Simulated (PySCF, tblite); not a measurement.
# C₄H₁₂AlNS: geometry, infrared bands and NMR shifts

What infrared bands and NMR shifts should C₄H₁₂AlNS (`CC[N](C)[AlH][S]C`) show?

The runs use tblite 0.8.0 and PySCF 2.14.0, with density-fitted response routines of our own; the level of theory stands in each step. All values are computed, except where a source is named. Atoms count from 0, in the outputs and in this text.

## (1) The starting structure

19 atoms, charge 0, multiplicity 1; geometry from: force field or distance geometry start.

Bonds of the start (Å): C0–C1 1.49, C1–N2 1.45, N2–C3 1.45, N2–Al4 1.91, Al4–S5 2.27, S5–C6 1.83, C0–H7 1.11, C0–H8 1.12, C0–H9 1.11, C1–H10 1.12, C1–H11 1.12, C3–H12 1.09, C3–H13 1.11, C3–H14 1.12, Al4–H15 1.61, C6–H16 1.10, C6–H17 1.09, C6–H18 1.12.

## (2) Relaxing the molecule with GFN2-xTB

Job settings and geometry (Å):

```
{"job": {"kind": "relax", "xc": "GFN2-xTB", "basis": "xTB"}, "charge": 0, "multiplicity": 1}
C     -2.153500     1.468100    -0.310400
C     -2.019200     0.040100     0.100800
N     -0.831700    -0.613000    -0.412800
C     -0.997700    -2.026300    -0.140000
Al     0.694800     0.070100     0.510900
S      2.729300    -0.762200    -0.043600
C      4.005200     0.540200     0.126300
H     -1.265100     2.094300    -0.089200
H     -2.989500     1.894900     0.306100
H     -2.370000     1.545700    -1.392600
H     -2.007900    -0.065200     1.214600
H     -2.946600    -0.493600    -0.223700
H     -0.448200    -2.669800    -0.825100
H     -0.684700    -2.189100     0.915500
H     -2.089900    -2.268200    -0.197400
H      0.581800     1.194900     1.660700
H      4.472600     0.700800    -0.861700
H      3.535200     1.443400     0.527800
H      4.775300     0.104000     0.806100
```

The run is started by

```bash
> OMP_NUM_THREADS=1 python probes_run.py task.json out
```

This one command runs all jobs of the session in turn.

What it wrote:

```text
step      E/eV     max force
  0    -596.56153    1.530
  1    -596.70058    0.775
  2    -596.79524    0.712
  3    -596.88163    0.801
  4    -596.97487    0.743
  5    -597.02318    0.497
  6    -597.05484    0.417
  7    -597.08588    0.441
  8    -597.11352    0.461
  9    -597.13573    0.337
 10    -597.15699    0.349
 11    -597.18073    0.433
 12    -597.21216    0.552
 13    -597.25200    0.625
 14    -597.29149    0.501
 15    -597.32309    0.415
 16    -597.34665    0.363
 17    -597.36383    0.306
 18    -597.37799    0.245
 19    -597.39166    0.316
 20    -597.40512    0.286
 21    -597.41895    0.299
 22    -597.43344    0.311
 23    -597.44862    0.314
 24    -597.46352    0.313
 25    -597.47617    0.277
 26    -597.48593    0.328
 27    -597.49581    0.266
 28    -597.50470    0.170
 29    -597.50912    0.168
 30    -597.51417    0.160
 31    -597.51859    0.151
 32    -597.52368    0.181
 33    -597.52901    0.204
 34    -597.53522    0.205
 35    -597.54283    0.236
 36    -597.55196    0.238
 37    -597.56047    0.179
 38    -597.56670    0.170
 39    -597.57095    0.127
 40    -597.57311    0.179
 41    -597.57538    0.121
 42    -597.57725    0.081
 43    -597.58012    0.100
 44    -597.58116    0.113
 45    -597.58334    0.109
 46    -597.58509    0.082
 47    -597.58694    0.084
 48    -597.58831    0.085
 49    -597.58956    0.090
 50    -597.59082    0.087
 51    -597.59221    0.094
 52    -597.59344    0.064
 53    -597.59429    0.058
 54    -597.59486    0.046
 55    -597.59541    0.051
 56    -597.59612    0.065
 57    -597.59701    0.077
 58    -597.59799    0.083
 59    -597.59890    0.072
 60    -597.59979    0.064
 61    -597.60085    0.061
 62    -597.60169    0.058
 63    -597.60236    0.048
 64    -597.60275    0.039
 65    -597.60305    0.035
 66    -597.60340    0.045
 67    -597.60388    0.059
 68    -597.60452    0.065
 69    -597.60533    0.068
 70    -597.60630    0.071
 71    -597.60750    0.092
 72    -597.60894    0.118
 73    -597.61057    0.155
 74    -597.61188    0.137
 75    -597.61394    0.201
 76    -597.61640    0.161
 77    -597.62262    0.159
 78    -597.62596    0.135
 79    -597.63088    0.188
 80    -597.62769    0.285
 81    -597.63556    0.156
 82    -597.63713    0.101
 83    -597.64010    0.079
 84    -597.64283    0.100
 85    -597.64479    0.106
 86    -597.64627    0.098
 87    -597.64645    0.141
 88    -597.64797    0.052
 89    -597.64837    0.042
 90    -597.64894    0.051
 91    -597.64934    0.046
 92    -597.65009    0.047
 93    -597.65083    0.062
 94    -597.65137    0.060
 95    -597.65190    0.052
 96    -597.65250    0.053
 97    -597.65310    0.044
 98    -597.65361    0.048
 99    -597.65407    0.049
100    -597.65451    0.046
101    -597.65503    0.056
102    -597.65569    0.050
103    -597.65629    0.048
104    -597.65666    0.037
105    -597.65687    0.036
106    -597.65702    0.035
107    -597.65723    0.037
108    -597.65747    0.038
109    -597.65767    0.029
110    -597.65782    0.025
111    -597.65794    0.024
112    -597.65808    0.028
113    -597.65826    0.029
114    -597.65848    0.035
115    -597.65876    0.038
116    -597.65913    0.044
117    -597.65957    0.045
118    -597.66000    0.049
119    -597.66038    0.043
120    -597.66081    0.047
121    -597.66124    0.055
122    -597.66168    0.055
123    -597.66212    0.053
124    -597.66263    0.045
125    -597.66320    0.045
126    -597.66372    0.049
127    -597.66402    0.032
128    -597.66420    0.028
129    -597.66429    0.025
130    -597.66438    0.022
131    -597.66449    0.022
132    -597.66458    0.018
133    -597.66465    0.016
134    -597.66470    0.015
135    -597.66476    0.017
136    -597.66482    0.017
137    -597.66492    0.021
138    -597.66507    0.028
139    -597.66530    0.036
140    -597.66561    0.039
141    -597.66596    0.042
142    -597.66633    0.049
143    -597.66667    0.047
144    -597.66691    0.043
145    -597.66709    0.036
146    -597.66730    0.031
147    -597.66770    0.034
148    -597.66792    0.037
149    -597.66823    0.036
150    -597.66843    0.039
151    -597.66863    0.048
152    -597.66887    0.048
153    -597.66922    0.034
154    -597.66938    0.038
155    -597.66958    0.036
156    -597.66974    0.025
157    -597.66988    0.020
158    -597.66997    0.018
159    -597.67005    0.017
160    -597.67011    0.013
161    -597.67014    0.011
162    -597.67017    0.012
163    -597.67020    0.013
164    -597.67024    0.013
165    -597.67028    0.013
166    -597.67032    0.013
167    -597.67036    0.013
168    -597.67042    0.017
169    -597.67048    0.017
170    -597.67054    0.016
171    -597.67060    0.021
172    -597.67068    0.021
173    -597.67076    0.023
174    -597.67087    0.022
175    -597.67101    0.023
176    -597.67120    0.025
177    -597.67143    0.029
178    -597.67167    0.032
179    -597.67187    0.032
180    -597.67206    0.027
181    -597.67223    0.024
182    -597.67238    0.021
183    -597.67248    0.019
184    -597.67255    0.016
185    -597.67260    0.016
186    -597.67263    0.018
187    -597.67266    0.011
188    -597.67268    0.009
```

Step by step: (not every step is listed)

| step | energy from step 0 (eV) | largest force (eV/Å) |
| --- | --- | --- |
| 0 | 0.0000 | 1.5296 |
| 1 | -0.1390 | 0.7752 |
| 2 | -0.2337 | 0.7118 |
| 3 | -0.3201 | 0.8012 |
| 4 | -0.4133 | 0.7432 |
| 5 | -0.4617 | 0.4966 |
| 6 | -0.4933 | 0.4172 |
| 7 | -0.5244 | 0.4411 |
| 8 | -0.5520 | 0.4609 |
| 25 | -0.9146 | 0.2766 |
| 42 | -1.0157 | 0.0806 |
| 59 | -1.0374 | 0.0722 |
| 76 | -1.0549 | 0.1608 |
| 93 | -1.0893 | 0.0621 |
| 110 | -1.0963 | 0.0253 |
| 127 | -1.1025 | 0.0320 |
| 144 | -1.1054 | 0.0435 |
| 161 | -1.1086 | 0.0114 |
| 178 | -1.1101 | 0.0325 |
| 183 | -1.1110 | 0.0191 |
| 184 | -1.1110 | 0.0159 |
| 185 | -1.1111 | 0.0160 |
| 186 | -1.1111 | 0.0176 |
| 187 | -1.1111 | 0.0112 |
| 188 | -1.1112 | 0.0094 |

Close pairs (by a distance rule), those that changed most:

| bond | before (Å) | after (Å) | change (Å) |
| --- | --- | --- | --- |
| N2–Al4 | 1.911 | 1.794 | -0.117 |
| Al4–H15 | 1.612 | 1.535 | -0.077 |
| Al4–S5 | 2.267 | 2.207 | -0.060 |
| C0–H8 | 1.123 | 1.087 | -0.036 |
| C6–H18 | 1.116 | 1.085 | -0.031 |
| C0–C1 | 1.492 | 1.517 | +0.025 |
| C3–H14 | 1.120 | 1.096 | -0.024 |
| C0–H7 | 1.109 | 1.090 | -0.019 |

The end geometry stands in the next job.

## (3) Vibrational analysis with GFN2-xTB

Job settings and geometry (Å):

```
{"job": {"kind": "ir", "xc": "GFN2-xTB", "basis": "xTB"}, "charge": 0, "multiplicity": 1}
C     -2.064747     1.507334     0.152207
C     -2.165983    -0.006320     0.119285
N     -0.840507    -0.597796     0.092860
C     -0.887716    -2.054112     0.042651
Al     0.738558     0.252925     0.114826
S      2.581292    -0.958304     0.034798
C      3.788357     0.418198     0.032093
H     -1.527768     1.819093     1.047843
H     -3.051369     1.964158     0.148510
H     -1.505996     1.853093    -0.717771
H     -2.718570    -0.362446     1.002010
H     -2.733283    -0.321432    -0.769660
H      0.133342    -2.442737     0.017248
H     -1.397802    -2.464102     0.921854
H     -1.417600    -2.400507    -0.852067
H      0.979661     1.767110     0.189658
H      4.339856     0.385819    -0.902499
H      3.273532     1.376671     0.131823
H      4.466938     0.272607     0.866641
```

What it wrote:

```text
mode    cm-1     km/mol
  1      37.3      1.62
  2      59.1      3.26
  3      95.5      1.45
  4     109.0      0.08
  5     149.0      7.78
  6     153.6      0.04
  7     178.6      1.15
  8     220.7      1.16
  9     239.7      2.93
 10     293.6      0.94
 11     298.0      6.86
 12     405.1     85.86
 13     415.7      5.31
 14     486.4     59.75
 15     617.2      2.31
 16     686.5    143.57
 17     732.3    263.11
 18     840.7      1.88
 19     935.2     39.22
 20     943.4      1.05
 21     948.5      0.75
 22    1048.0     25.84
 23    1082.4     11.09
 24    1093.9      0.03
 25    1139.7      7.47
 26    1148.5     37.29
 27    1231.1     81.16
 28    1245.4      0.28
 29    1316.5      2.47
 30    1346.1      8.74
 31    1394.5      8.86
 32    1410.2      0.79
 33    1437.3      5.36
 34    1456.3      3.23
 35    1465.9      4.21
 36    1470.1      3.46
 37    1479.8      5.58
 38    1497.5      5.57
 39    1507.1      3.09
 40    1806.9    348.33
 41    2835.2     72.59
 42    2873.4     95.08
 43    2894.5     50.16
 44    2922.8     83.19
 45    2935.6      2.14
 46    2960.0     37.78
 47    2992.3     33.67
 48    3001.8     34.69
 49    3033.3     40.25
 50    3037.9      5.48
 51    3041.7      4.94
```

Which atoms move in the most intense modes:

| cm⁻¹ | km/mol | atoms |
| --- | --- | --- |
| 405 | 85.9 | H15 73 %, Al4 17 % |
| 686 | 143.6 | C6 34 %, H15 29 %, S5 21 % |
| 732 | 263.1 | H15 47 %, C6 26 %, S5 11 % |
| 1231 | 81.2 | N2 40 %, C1 24 % |
| 1807 | 348.3 | H15 96 % |
| 2835 | 72.6 | H10 46 %, H11 45 % |
| 2873 | 95.1 | H11 48 %, H10 47 % |
| 2923 | 83.2 | H14 48 %, H13 47 % |

## (4) Shielding tensors: PBE0/pcSseg-1

Settings changed since step 3:

```diff
@@ -1,2 +1,2 @@
-{"job": {"kind": "ir", "xc": "GFN2-xTB", "basis": "xTB"}, "charge": 0, "multiplicity": 1}
+{"job": {"kind": "nmr", "xc": "PBE0", "basis": "pcSseg-1"}, "charge": 0, "multiplicity": 1}
 C     -2.064747     1.507334     0.152207
```

Level: GIAO PBE0/pcSseg-1 NMR shielding, non-relativistic, gas phase.

What it wrote:

```text
coarse grid: 16096 points
cycle   1  E = -854.4089343515  dE =  4.081e-01  |g| = 4.546e-01  |ddm| = 3.744e+00
cycle   2  E = -854.3655925889  dE =  4.334e-02  |g| = 6.391e-01  |ddm| = 1.011e+00
cycle   3  E = -854.4632214476  dE = -9.763e-02  |g| = 1.173e-01  |ddm| = 6.082e-01
cycle   4  E = -854.4661040190  dE = -2.883e-03  |g| = 3.448e-02  |ddm| = 1.186e-01
cycle   5  E = -854.4663696537  dE = -2.656e-04  |g| = 5.114e-03  |ddm| = 3.299e-02
cycle   6  E = -854.4663760946  dE = -6.441e-06  |g| = 1.864e-03  |ddm| = 8.270e-03
final grid: 143928 points
cycle   7  E = -854.5073951807  dE = -2.860e-05  |g| = 1.038e-02  |ddm| = 2.665e-02
cycle   8  E = -854.5073743841  dE =  2.080e-05  |g| = 1.373e-02  |ddm| = 1.948e-02
cycle   9  E = -854.5074219288  dE = -4.754e-05  |g| = 1.628e-03  |ddm| = 1.192e-02
cycle  10  E = -854.5074224743  dE = -5.455e-07  |g| = 2.324e-04  |ddm| = 1.163e-03
cycle  11  E = -854.5074224846  dE = -1.031e-08  |g| = 9.524e-05  |ddm| = 2.984e-04
cycle  12  E = -854.5074224870  dE = -2.382e-09  |g| = 2.192e-05  |ddm| = 1.008e-04
cycle  13  E = -854.5074224871  dE = -1.116e-10  |g| = 3.834e-06  |ddm| = 2.083e-05
converged SCF energy = -854.5074224871

GIAO shielding tensors (ppm)
atom      isotropic    diamagn.    paramagn.     s11        s22        s33       span
  0 C      163.775     250.542     -86.766    154.153    161.243    175.930     21.777
  1 C      132.610     243.126    -110.516    115.322    116.389    166.118     50.795
  2 N      169.520     329.234    -159.714    108.352    194.464    205.745     97.393
  3 C      143.595     244.474    -100.879    119.375    130.228    181.183     61.809
  4 Al     359.331     800.805    -441.474    339.426    356.596    381.970     42.543
  5 S      670.216    1061.634    -391.418    634.366    685.010    691.272     56.906
  6 C      174.440     249.922     -75.482    164.444    166.482    192.394     27.950
  7 H       30.217      31.647      -1.430     26.450     29.406     34.795      8.345
  8 H       30.055      27.914       2.140     25.866     27.241     37.056     11.191
  9 H       30.279      31.900      -1.621     26.471     29.630     34.736      8.265
 10 H       28.753      29.572      -0.819     24.769     27.150     34.338      9.569
 11 H       28.800      29.810      -1.009     24.774     27.250     34.377      9.603
 12 H       28.352      31.071      -2.719     21.909     30.729     32.419     10.510
 13 H       28.971      29.318      -0.347     25.066     26.215     35.631     10.565
 14 H       28.985      29.509      -0.524     25.111     26.238     35.606     10.495
 15 H       27.013      32.628      -5.615     22.628     27.536     30.876      8.247
 16 H       29.439      28.877       0.563     23.175     27.007     38.136     14.960
 17 H       29.334      30.798      -1.465     23.299     29.170     35.531     12.232
 18 H       29.431      28.544       0.887     23.185     26.971     38.136     14.950
```

It took 1.8 min on 1 thread of Intel Xeon at 2.50GHz, shared host; peak memory 0.85 GiB.

The references, computed at this level on geometries of the same kind, shield at (ppm): 1H TMS 31.72, 13C TMS 186.9, 15N NH3 267.7, 33S CS2 504, 27Al AlH4- 490.0. Their shielding less the atom's gives the shift. The references are single molecules in the gas phase, so shifts against H2O, NH3, PH3, H3PO4 or CFCl3 are not on the usual liquid scales and can be off by tens of ppm. Shifts against hydride references such as AlH4− lie on their own scale. Atoms listed in one row are averaged.

| atoms | environment | σ (ppm) | δ (ppm) |
| --- | --- | --- | --- |
| C1 | sp3 CH2 bonded to N | 132.6 | 54.3 |
| C3 | methyl carbon bonded to N | 143.6 | 43.3 |
| C0 | methyl carbon | 163.8 | 23.1 |
| C6 | methyl carbon bonded to S | 174.4 | 12.5 |
| H15 | hydrogen on an aluminium bonded to N, S | 27.01 | 4.70 |
| H12, H13, H14 | hydrogen on a methyl carbon bonded to N | 28.77 | 2.95 |
| H10, H11 | hydrogen on an sp3 CH2 bonded to N | 28.78 | 2.94 |
| H16, H17, H18 | hydrogen on a methyl carbon bonded to S | 29.40 | 2.32 |
| H7, H8, H9 | hydrogen on a methyl carbon | 30.18 | 1.53 |
| N2 | nitrogen bonded to 2 C, Al | 169.5 | 98.2 |
| Al4 | aluminium bonded to N, S, H | 359.3 | 130.6 |
| S5 | sulfur bonded to C, Al | 670 | -166 |

Charges from the same density, by scheme (e):

| atoms | Mulliken | IAO | Hirshfeld | ESP fit |
| --- | --- | --- | --- | --- |
| C0 | -0.31 | -0.41 | -0.12 | -0.46 |
| C1 | -0.01 | -0.13 | -0.02 | 0.25 |
| N2 | -0.87 | -0.51 | -0.22 | -0.29 |
| C3 | -0.07 | -0.29 | -0.08 | -0.55 |
| Al4 | 0.89 | 0.72 | 0.45 | 0.66 |
| S5 | -0.41 | -0.24 | -0.17 | -0.44 |
| C6 | -0.39 | -0.48 | -0.12 | -0.06 |

Mayer bond orders: C0–C1 1.07, C1–N2 0.95, N2–C3 0.95, N2–Al4 0.97, Al4–S5 0.96, S5–C6 1.00.

## (5) Outcome

| quantity | value |
| --- | --- |
| strongest single infrared mode (GFN2-xTB) | 1807 cm⁻¹, 348 km/mol |
| zero-point energy (GFN2-xTB) | 95.7 kcal/mol |
| 13C shifts against TMS (PBE0/pcSseg-1) | 54.3, 43.3, 23.1, 12.5 ppm |
| 1H shifts against TMS (PBE0/pcSseg-1, means over atoms taken as alike) | 4.70, 2.95, 2.94, 2.32, 1.53 ppm |
| 15N shifts against NH3 (PBE0/pcSseg-1) | 98.2 ppm |
| 27Al shifts against AlH4- (PBE0/pcSseg-1) | 130.6 ppm |
| 33S shifts against CS2 (PBE0/pcSseg-1) | -166 ppm |

The optimisation took 188 steps and gained 1.111 eV; among the close pairs (by a distance rule), N2–Al4 changed most, from 1.911 to 1.794 Å. All 51 modes are real, so the xTB geometry is a minimum. The strongest single mode, at 1807 cm⁻¹, moves mainly H15. GFN2-xTB is a fitted tight-binding method: band positions and strengths are rough. Its intensities can rank the bands wrongly. The most deshielded carbon is C1 (sp3 CH2 bonded to N), at 54.3 ppm: pulled downfield by the heteroatom. At PBE0/pcSseg-1: The largest span, 97 ppm, is at N2, where the paramagnetic term is -160 ppm.
